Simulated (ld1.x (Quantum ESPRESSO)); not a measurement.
# Cu: generating and testing a PAW potential

Aim: build the potential from the settings below, then test how well it stands in for the atom: other configurations, scattering, ghost states and the plane-wave cutoff that it needs.

The numbers are computed with ld1.x (Quantum ESPRESSO) 7.5 (PBE, scalar-relativistic, spin-unpolarised reference atom).

**1. Starting point**

The settings as typed:

```
element                 : copper (Cu, Z = 29)
type                    : PAW
frozen core             : [Ne]
valence charge          : 19
reference configuration : 3s2 3p6 3d10 4s1 4p0
partial waves           : 3s (bound): rcut 0.95, rcutus 1.10 bohr; 4s (bound): rcut 0.95, rcutus 1.10 bohr; 3p (bound): rcut 1.05, rcutus 1.30 bohr; 4p (bound, empty): rcut 1.05, rcutus 1.30 bohr; 3d (bound): rcut 0.70, rcutus 0.80 bohr; 3d channel at 1.1 Ry: rcut 0.70, rcutus 0.80 bohr
local potential         : all-electron potential smoothed inside 1.30 bohr (lloc = -1)
core correction         : Bessel-smoothed model core, default radius (core density twice the valence density)
augmentation charge     : BESSEL, radius 0.80 bohr
```

The nodes and maxima of the atom's own shells, from an earlier all-electron run, set the scale for the radii.

All-electron outer shells of the reference configuration (PBE, scalar-relativistic, ld1.x):

```csv
shell,level (eV),outermost node (bohr),outermost maximum (bohr)
2s,-1062.47,0.07,0.20
2p,-916.98,–,0.16
3s,-114.70,0.29,0.61
3p,-72.14,0.26,0.62
3d,-5.04,–,0.60
4s,-4.61,0.89,2.27
4p,-0.70,0.97,3.65
```

**2. Generating the potential**

File Cu.in:

```
 &input
   title='Cu', zed=29., rel=1, dft='PBE', iswitch=3,
   config='[Ar] 3d10 4s1 4p0',
   nld=3, rlderiv=1.40, eminld=-10.0, emaxld=5.0, deld=0.04
 /
 &inputp
   pseudotype=3, lpaw=.true., tm=.true., lloc=-1, rcloc=1.30,
   nlcc=.true., new_core_ps=.true.,
   which_augfun='BESSEL', rmatch_augfun=0.80,
   file_pseudopw='Cu.UPF', file_wfcaegen='ae.wfc', file_wfcncgen='nc.wfc', file_beta='beta', file_chi='chi', file_wfcusgen='us.wfc'
 /
6
3S  1  0   2.00   0.00  0.95  1.10  0.0
4S  2  0   1.00   0.00  0.95  1.10  0.0
3P  2  1   6.00   0.00  1.05  1.30  0.0
4P  3  1   0.00   0.00  1.05  1.30  0.0
3D  3  2  10.00   0.00  0.70  0.80  0.0
3D  3  2   0.00   1.10  0.70  0.80  0.0
 &test
   configts(1)='3s2 3p6 3d10 4s1 4p0'
 /
```

Started as:

```sh
$ ld1.x < Cu.in > Cu.out
```

Output in Cu.out (without the banner and most projector matrices):

```text
     Program LD1 v.7.5
     --------------------------- All-electron run ----------------------------

     Cu
     scalar relativistic calculation

     atomic number is 29.00
     dft =PBE   lsd =0 sic =0 latt =0  beta=0.20 tr2=1.0E-14
     Exchange-correlation= PBE
                           (   1   4   3   4   0   0   0)
     mesh =1199 r(mesh) = 100.25372 a.u. xmin = -7.00 dx = 0.01250
     1 Ry =  13.60569312 eV, c = 137.03599908

     n l     nl                  e(Ry)          e(Ha)          e(eV)
     1 0     1S 1( 2.00)      -650.5489      -325.2745     -8851.1694
     2 0     2S 1( 2.00)       -78.0904       -39.0452     -1062.4738
     2 1     2P 1( 6.00)       -67.3965       -33.6983      -916.9763
     3 0     3S 1( 2.00)        -8.4305        -4.2153      -114.7030
     3 1     3P 1( 6.00)        -5.3024        -2.6512       -72.1430
     3 2     3D 1(10.00)        -0.3703        -0.1851        -5.0378
     4 0     4S 1( 1.00)        -0.3388        -0.1694        -4.6093
     4 1     4P 1( 0.00)        -0.0512        -0.0256        -0.6967

     final scf error:  5.3E-15 reached in  32 iterations

     Etot =   -3309.701531 Ry,   -1654.850765 Ha,  -45030.783357 eV

     Ekin =    3358.932341 Ry,    1679.466170 Ha,   45700.602648 eV
     Encl =   -7969.314771 Ry,   -3984.657386 Ha, -108428.051175 eV
     Eh   =    1435.751702 Ry,     717.875851 Ha,   19534.397054 eV
     Exc  =    -135.070802 Ry,     -67.535401 Ha,   -1837.731883 eV

     normalization and overlap integrals

     s(1S/1S) =  1.000000  <r> =   0.0521  <r2> =    0.0037  r(max) =   0.0341
     s(2S/2S) =  1.000000  <r> =   0.2352  <r2> =    0.0653  r(max) =   0.1960
     s(2P/2P) =  1.000000  <r> =   0.2064  <r2> =    0.0523  r(max) =   0.1585
     s(3S/3S) =  1.000000  <r> =   0.7119  <r2> =    0.5863  r(max) =   0.6112
     s(3P/3P) =  1.000000  <r> =   0.7494  <r2> =    0.6650  r(max) =   0.6189
     s(3D/3D) =  1.000000  <r> =   1.0474  <r2> =    1.5756  r(max) =   0.6036
     s(4S/4S) =  1.000000  <r> =   2.9362  <r2> =   10.2155  r(max) =   2.2710
     s(4P/4P) =  1.000000  <r> =   5.1791  <r2> =   33.4210  r(max) =   3.6517

     ------------------------ End of All-electron run ------------------------

     --------------------- Generating PAW atomic setup --------------------

      Generating local potential from pseudized AE potential:
      Matching radius rcloc =   1.3000

      Local pseudo, rcloc= 1.294 Estimated cut-off energy=    14.95 Ry

      Computing core charge for nlcc:

       r > 0.33 : true rho core
      Core charge pseudized with two Bessel functions
      Integrated core pseudo-charge :   7.53
      Wfc-us  3S rcutus= 1.114  Estimated cut-off energy=    42.97 Ry
      Wfc-us  4S rcutus= 1.114  Estimated cut-off energy=    86.01 Ry
      Wfc-us  3P rcutus= 1.294  Estimated cut-off energy=    50.58 Ry
      Wfc-us  4P rcutus= 1.294  Estimated cut-off energy=    94.92 Ry
      Wfc-us  3D rcutus= 0.805  Estimated cut-off energy=   174.21 Ry
      Wfc-us  3D rcutus= 0.805  Estimated cut-off energy=   179.20 Ry

     Required augmentation: BESSEL   radius:    0.800000
     Suggested rho cutoff for augmentation: 153.33 Ry

     Estimated PAW energy = -486.615018 Ryd

     The PAW screened D coefficients
     2.00014     1.09370     0.00000     0.00000     0.00000     0.00000
     1.09370     0.23144     0.00000     0.00000     0.00000     0.00000
     0.00000     0.00000    -4.43313    -0.32083     0.00000     0.00000
     0.00000     0.00000    -0.32083    -0.22500     0.00000     0.00000
     0.00000     0.00000     0.00000     0.00000    -5.82291    -4.33990
     0.00000     0.00000     0.00000     0.00000    -4.33990    -3.23463

     The PAW descreened D coefficients (US)
    -2.89108    -1.17175     0.00000     0.00000     0.00000     0.00000
    -1.17175    -0.61289     0.00000     0.00000     0.00000     0.00000
     0.00000     0.00000     2.41883    -1.04679     0.00000     0.00000
     0.00000     0.00000    -1.04679    -0.63993     0.00000     0.00000
     0.00000     0.00000     0.00000     0.00000    -4.19122    -3.04173
     0.00000     0.00000     0.00000     0.00000    -3.04173    -2.20265

     ------------------- End of pseudopotential generation -------------------

     [... the all-electron block is printed once more ...]


     Computing logarithmic derivative in   1.40351
     Computing logarithmic derivative in   1.40351
     Computing the partial wave expansion
     R is outside the sphere for l=    0 j= 0.00
     R is outside the sphere for l=    0 j= 0.00
     R is outside the sphere for l=    1 j= 0.00
     R is outside the sphere for l=    1 j= 0.00
     R is outside the sphere for l=    2 j= 0.00
     R is outside the sphere for l=    2 j= 0.00

     ---------------------- Testing the pseudopotential ----------------------

     Cu
     scalar relativistic calculation

     atomic number is 29.00   valence charge is 19.00
     dft = SLA  PW   PBX  PBC   lsd =0 sic =0 latt =0  beta=0.20 tr2=1.0E-14
     mesh =1199 r(mesh) = 100.25372 xmin = -7.00 dx = 0.01250

     n l     nl             e AE (Ry)        e PS (Ry)    De AE-PS (Ry)
     1 0     3S   1( 2.00)       -8.43051       -8.43055        0.00004
     2 1     3P   1( 6.00)       -5.30241       -5.30242        0.00001
     3 2     3D   1(10.00)       -0.37027       -0.37031        0.00004
     2 0     4S   1( 1.00)       -0.33878       -0.33880        0.00002
     3 1     4P   1( 0.00)       -0.05121       -0.05125        0.00004

     eps = 9.9E-15  iter = 11

     Etot =   -3309.701531 Ry,   -1654.850765 Ha,  -45030.783357 eV
     Etotps =  -486.614944 Ry,    -243.307472 Ha,   -6620.733596 eV

     Ekin =     438.296815 Ry,     219.148407 Ha,    5963.331957 eV
     Encl =   -1143.119340 Ry,    -571.559670 Ha,  -15552.930938 eV
     Ehrt =     353.278460 Ry,     176.639230 Ha,    4806.598320 eV
     Ecxc =    -135.070879 Ry,     -67.535440 Ha,   -1837.732935 eV
     (Ecc =     -45.154054 Ry,     -22.577027 Ha,    -614.352204 eV)

     ---------------------- End of pseudopotential test ----------------------
```

It took 2.1 s on 1 thread of Neoverse-V1, shared host. This counts the later configuration tests of the new file too.

All-electron and pseudo partial waves u(r) = r·R(r), from the program's wave files:

```
r (bohr)    4s AE    4s PS   3d AE   3d PS
   0.065  -0.0071  -0.1156  0.0381  0.0055
   0.130   0.1376  -0.2221  0.1783  0.0413
   0.195   0.1331  -0.3117  0.3699  0.1272
   0.260   0.0371  -0.3781  0.5586  0.2652
   0.325  -0.0779  -0.4179  0.7159  0.4394
   0.390  -0.1719  -0.4300  0.8330  0.6212
   0.455  -0.2301  -0.4163  0.9110  0.7802
   0.520  -0.2520  -0.3804  0.9548  0.8936
   0.585  -0.2432  -0.3274  0.9713  0.9534
   0.650  -0.2112  -0.2629  0.9675  0.9669
   0.715  -0.1633  -0.1921  0.9495  0.9508
   0.780  -0.1055  -0.1194  0.9219  0.9219
   0.845  -0.0426  -0.0479  0.8883  0.8883
   0.910   0.0221   0.0209  0.8514  0.8514
   0.975   0.0861   0.0861  0.8129  0.8129
   1.040   0.1479   0.1480  0.7740  0.7740
   1.105   0.2063   0.2063  0.7356  0.7356
   1.170   0.2607   0.2607  0.6983  0.6983
   1.235   0.3108   0.3108  0.6624  0.6624
   1.300   0.3564   0.3564  0.6280  0.6280
   1.365   0.3976   0.3976  0.5953  0.5953
   1.430   0.4345   0.4345  0.5642  0.5642
   1.495   0.4672   0.4672  0.5349  0.5349
   1.560   0.4960   0.4960  0.5073  0.5073
   1.625   0.5211   0.5211  0.4812  0.4812
   1.690   0.5428   0.5428  0.4566  0.4566
```

**3. Transferability test**

File Cu.test.in:

```
 &input
   title='Cu', zed=29., rel=1, dft='PBE', iswitch=2,
   config='[Ar] 3d10 4s1 4p0'
 /
 &test
   file_pseudo='Cu.UPF', nconf=8,
   configts(1)='3s2 3p6 3d10 4s1 4p0',
   configts(2)='3s2 3p6 3d10 4s0 4p0',
   configts(3)='3s2 3p6 3d9 4s0 4p0',
   configts(4)='3s2 3p6 3d8 4s0 4p0',
   configts(5)='3s2 3p6 3d9 4s1 4p0',
   configts(6)='3s2 3p6 3d9 4s2 4p0',
   configts(7)='3s2 3p6 3d10 4s0 4p1',
   configts(8)='3s2 3p6 3d7 4s0 4p0'
 /
```

Started as:

```sh
$ ld1.x < Cu.test.in > Cu.test.out
```

Cu.test.out, the pseudopotential blocks, each with the warnings that came before it:

```text
     ---------------------- Testing the pseudopotential ----------------------

     Cu
     scalar relativistic calculation

     atomic number is 29.00   valence charge is 19.00
     dft =SLA  PW   PBX  PBC   lsd =0 sic =0 latt =0  beta=0.20 tr2=1.0E-14
     mesh =1199 r(mesh) = 100.25372 xmin = -7.00 dx = 0.01250

     n l     nl             e AE (Ry)        e PS (Ry)    De AE-PS (Ry)
     1 0     3S   1( 2.00)       -8.43051       -8.43055        0.00004
     2 1     3P   1( 6.00)       -5.30241       -5.30242        0.00001
     3 2     3D   1(10.00)       -0.37027       -0.37031        0.00004
     2 0     4S   1( 1.00)       -0.33878       -0.33880        0.00002
     3 1     4P   1( 0.00)       -0.05121       -0.05125        0.00004

     eps = 9.4E-15  iter = 11

     Etot =   -3309.701531 Ry,   -1654.850765 Ha,  -45030.783357 eV
     Etotps =  -486.614944 Ry,    -243.307472 Ha,   -6620.733600 eV

     Ekin =     438.296814 Ry,     219.148407 Ha,    5963.331942 eV
     Encl =   -1143.119339 Ry,    -571.559669 Ha,  -15552.930929 eV
     Ehrt =     353.278461 Ry,     176.639230 Ha,    4806.598321 eV
     Ecxc =    -135.070879 Ry,     -67.535440 Ha,   -1837.732935 eV
     (Ecc =     -45.154054 Ry,     -22.577027 Ha,    -614.352204 eV)

     ---------------------- End of pseudopotential test ----------------------

     ---------------------- Testing the pseudopotential ----------------------

     Cu
     [...]
     n l     nl             e AE (Ry)        e PS (Ry)    De AE-PS (Ry)
     1 0     3S   1( 2.00)       -9.06400       -9.06406        0.00007
     2 1     3P   1( 6.00)       -5.93825       -5.93835        0.00009
     3 2     3D   1(10.00)       -1.00387       -1.00388        0.00001
     2 0     4S   1( 0.00)       -0.87409       -0.87410        0.00002
     3 1     4P   1( 0.00)       -0.48142       -0.48142       -0.00000

     eps = 8.1E-15  iter = 14

     Etot =   -3309.102669 Ry,   -1654.551334 Ha,  -45022.635421 eV
     Etotps =  -486.016000 Ry,    -243.008000 Ha,   -6612.584552 eV
     dEtot_ae =       0.598862 Ry
     dEtot_ps =       0.598944 Ry,   Delta E=      -0.000082 Ry

     [...]
     ---------------------- End of pseudopotential test ----------------------

     ---------------------- Testing the pseudopotential ----------------------

     Cu
     [...]
     n l     nl             e AE (Ry)        e PS (Ry)    De AE-PS (Ry)
     1 0     3S   1( 2.00)      -10.31083      -10.31100        0.00017
     2 1     3P   1( 6.00)       -7.17487       -7.17527        0.00040
     3 2     3D   1( 9.00)       -2.17762       -2.17766        0.00004
     2 0     4S   1( 0.00)       -1.64243       -1.64160       -0.00083
     3 1     4P   1( 0.00)       -1.12816       -1.12814       -0.00002

     eps = 3.6E-15  iter = 11

     Etot =   -3307.534761 Ry,   -1653.767381 Ha,  -45001.302955 eV
     Etotps =  -484.447980 Ry,    -242.223990 Ha,   -6591.250547 eV
     dEtot_ae =       2.166770 Ry
     dEtot_ps =       2.166964 Ry,   Delta E=      -0.000195 Ry

     [...]
     ---------------------- End of pseudopotential test ----------------------

     ---------------------- Testing the pseudopotential ----------------------

     Cu
     [...]
     n l     nl             e AE (Ry)        e PS (Ry)    De AE-PS (Ry)
     1 0     3S   1( 2.00)      -11.81043      -11.81128        0.00085
     2 1     3P   1( 6.00)       -8.65850       -8.66009        0.00159
     3 2     3D   1( 8.00)       -3.59499       -3.59552        0.00054
     2 0     4S   1( 0.00)       -2.53770       -2.52918       -0.00852  !
     3 1     4P   1( 0.00)       -1.91536       -1.91568        0.00031

     eps = 3.2E-15  iter = 12

     Etot =   -3304.666857 Ry,   -1652.333428 Ha,  -44962.283127 eV
     Etotps =  -481.579654 Ry,    -240.789827 Ha,   -6552.224986 eV
     dEtot_ae =       5.034674 Ry
     dEtot_ps =       5.035290 Ry,   Delta E=      -0.000616 Ry

     [...]
     ---------------------- End of pseudopotential test ----------------------

     ---------------------- Testing the pseudopotential ----------------------

     Cu
     [...]
     n l     nl             e AE (Ry)        e PS (Ry)    De AE-PS (Ry)
     1 0     3S   1( 2.00)       -9.50984       -9.51158        0.00174
     2 1     3P   1( 6.00)       -6.37323       -6.37550        0.00228
     3 2     3D   1( 9.00)       -1.38593       -1.38708        0.00115
     2 0     4S   1( 1.00)       -0.99920       -0.99914       -0.00006
     3 1     4P   1( 0.00)       -0.56486       -0.56481       -0.00005

     eps = 5.4E-15  iter = 10

     Etot =   -3308.850568 Ry,   -1654.425284 Ha,  -45019.205425 eV
     Etotps =  -485.763574 Ry,    -242.881787 Ha,   -6609.150115 eV
     dEtot_ae =       0.850962 Ry
     dEtot_ps =       0.851370 Ry,   Delta E=      -0.000408 Ry

     [...]
     ---------------------- End of pseudopotential test ----------------------

     ---------------------- Testing the pseudopotential ----------------------

     Cu
     [...]
     n l     nl             e AE (Ry)        e PS (Ry)    De AE-PS (Ry)
     1 0     3S   1( 2.00)       -8.81962       -8.82136        0.00173
     2 1     3P   1( 6.00)       -5.68196       -5.68423        0.00227
     3 2     3D   1( 9.00)       -0.69958       -0.70073        0.00114
     2 0     4S   1( 2.00)       -0.42717       -0.42723        0.00007
     3 1     4P   1( 0.00)       -0.08609       -0.08606       -0.00003

     eps = 3.8E-15  iter = 14

     Etot =   -3309.556741 Ry,   -1654.778371 Ha,  -45028.813395 eV
     Etotps =  -486.469845 Ry,    -243.234922 Ha,   -6618.759419 eV
     dEtot_ae =       0.144790 Ry
     dEtot_ps =       0.145100 Ry,   Delta E=      -0.000310 Ry

     [...]
     ---------------------- End of pseudopotential test ----------------------

     ---------------------- Testing the pseudopotential ----------------------

     Cu
     [...]
     n l     nl             e AE (Ry)        e PS (Ry)    De AE-PS (Ry)
     1 0     3S   1( 2.00)       -8.58689       -8.58715        0.00025
     2 1     3P   1( 6.00)       -5.46003       -5.46053        0.00049
     3 2     3D   1(10.00)       -0.52571       -0.52579        0.00008
     2 0     4S   1( 0.00)       -0.44612       -0.44618        0.00006
     3 1     4P   1( 1.00)       -0.12603       -0.12602       -0.00001

     eps = 3.8E-15  iter = 13

     Etot =   -3309.397502 Ry,   -1654.698751 Ha,  -45026.646835 eV
     Etotps =  -486.310844 Ry,    -243.155422 Ha,   -6616.596106 eV
     dEtot_ae =       0.304029 Ry
     dEtot_ps =       0.304100 Ry,   Delta E=      -0.000072 Ry

     [...]
     ---------------------- End of pseudopotential test ----------------------

     Warning: n=3, l=2 expected 0 nodes, found 1
     ---------------------- Testing the pseudopotential ----------------------

     Cu
     [...]
     n l     nl             e AE (Ry)        e PS (Ry)    De AE-PS (Ry)
     1 0     3S   1( 2.00)      -13.50856      -13.51134        0.00278
     2 1     3P   1( 6.00)      -10.33679      -10.34132        0.00453
     3 2     3D   1( 7.00)       -5.21378       -5.21617        0.00239
     2 0     4S   1( 0.00)       -3.53893       -3.48532       -0.05361  !
     3 1     4P   1( 0.00)       -2.81949       -2.82188        0.00239

     eps = 2.6E-15  iter = 13

     Etot =   -3300.278327 Ry,   -1650.139164 Ha,  -44902.574139 eV
     Etotps =  -477.189488 Ry,    -238.594744 Ha,   -6492.493741 eV
     dEtot_ae =       9.423204 Ry
     dEtot_ps =       9.425456 Ry,   Delta E=      -0.002252 Ry

     [...]
     ---------------------- End of pseudopotential test ----------------------
```

The tests as a table, with energies relative to 3s2 3p6 3d10 4s1 4p0. A star marks tests that logged a warning.

```tsv
valence configuration	charge	ΔE all-electron (eV)	error AE − PS (meV)
3s2 3p6 3d10 4s0 4p0	+1	8.148	-1.1
3s2 3p6 3d9 4s0 4p0	+2	29.480	-2.7
3s2 3p6 3d8 4s0 4p0	+3	68.500	-8.4
3s2 3p6 3d9 4s1 4p0	+1	11.578	-5.6
3s2 3p6 3d9 4s2 4p0	0	1.970	-4.2
3s2 3p6 3d10 4s0 4p1	0	4.137	-1.0
3s2 3p6 3d7 4s0 4p0 *	+4	128.209	-31
```

**4. Logarithmic derivatives**

Taken from the files of the generation run. The phase is arctan(r·u′/u) with u = r·R, unwrapped, with energies in Ry. A pole is an energy at which the radial function vanishes at the test radius. The pseudo phase is shifted by a multiple of π to meet the all-electron one at the reference energy. Levels narrower than the energy grid can be missing from the poles. Left out: s, where the overlap operator is not positive , so their phases aren't trusted. The last column is the largest difference on the grid between −1 and +1 Ry.

```tsv
channel	radius (bohr)	reference (Ry)	poles AE	poles PS	energies with phases within 0.05 rad (Ry)	largest difference near zero (rad)
p	1.40	-0.05	-4.54	-4.54	below 4.4	0.000
d	1.40	-0.37	0.93	0.93	the whole range	0.000
```

Phases (rad) along the scan:

```
E (Ry)    d AE    d PS    p AE    p PS
-10.00   1.349   1.349   1.297   1.296
 -9.52   1.344   1.344   1.283   1.282
 -9.04   1.338   1.338   1.266   1.265
 -8.56   1.331   1.331   1.244   1.243
 -8.08   1.324   1.324   1.215   1.213
 -7.60   1.316   1.316   1.172   1.171
 -7.12   1.308   1.308   1.103   1.101
 -6.64   1.298   1.298   0.967   0.964
 -6.16   1.287   1.287   0.589   0.586
 -5.68   1.274   1.274  -0.597  -0.598
 -5.20   1.259   1.259  -1.315  -1.315
 -4.72   1.241   1.241  -1.528  -1.528
 -4.24   1.220   1.220  -1.624  -1.625
 -3.76   1.193   1.193  -1.682  -1.682
 -3.28   1.158   1.158  -1.722  -1.722
 -2.80   1.109   1.109  -1.754  -1.754
 -2.32   1.036   1.036  -1.781  -1.781
 -1.84   0.914   0.914  -1.806  -1.806
 -1.36   0.668   0.667  -1.831  -1.831
 -0.88   0.076   0.075  -1.856  -1.856
 -0.40  -0.815  -0.815  -1.882  -1.882
  0.08  -1.279  -1.279  -1.910  -1.911
  0.56  -1.481  -1.481  -1.942  -1.942
  1.04  -1.591  -1.591  -1.979  -1.979
  1.52  -1.664  -1.664  -2.022  -2.023
  2.00  -1.719  -1.719  -2.074  -2.076
  2.48  -1.766  -1.766  -2.138  -2.142
  2.96  -1.808  -1.808  -2.219  -2.227
  3.44  -1.851  -1.851  -2.325  -2.340
  3.92  -1.895  -1.895  -2.465  -2.494
  4.40  -1.944  -1.945  -2.653  -2.704
  4.88  -2.002  -2.002  -2.897  -2.981
```

**5. Plane-wave convergence, by spherical Bessel functions**

This step uses the generator's waves and projectors in a separate script. Basis: spherical Bessel functions vanishing at 20 bohr, q² up to the cutoff; potential fixed at the reference.

No cutoffs are read. The overlap operator is not positive in s (lowest eigenvalue -60.253), so the test is not defined there. The ghost test is not conclusive.

**6. What came out**

| quantity | value |
| --- | --- |
| cutoffs | not determined |
| bound ghosts | not determined |
| largest test error (AE − PS) | -31 meV, for 3s2 3p6 3d7 4s0 4p0 (this test logged a warning) |
| largest phase difference near zero energy, channels read | 0.000 rad |
| lowest eigenvalue of the overlap (Bessel basis) | -60.253 (s) |

**Reading.** The overlap operator is not positive definite in s, so a plane-wave run would break down once the basis is large enough. The worst test, 3s2 3p6 3d7 4s0 4p0, is off by 31 meV on 128.2 eV; by total energies transferability rates as fair. No cutoffs are read. Ghosts could not be judged. Near zero energy the phases of the channels with partial waves that could be evaluated agree within 0.001 rad. All of this concerns the isolated atom, not yet a solid.
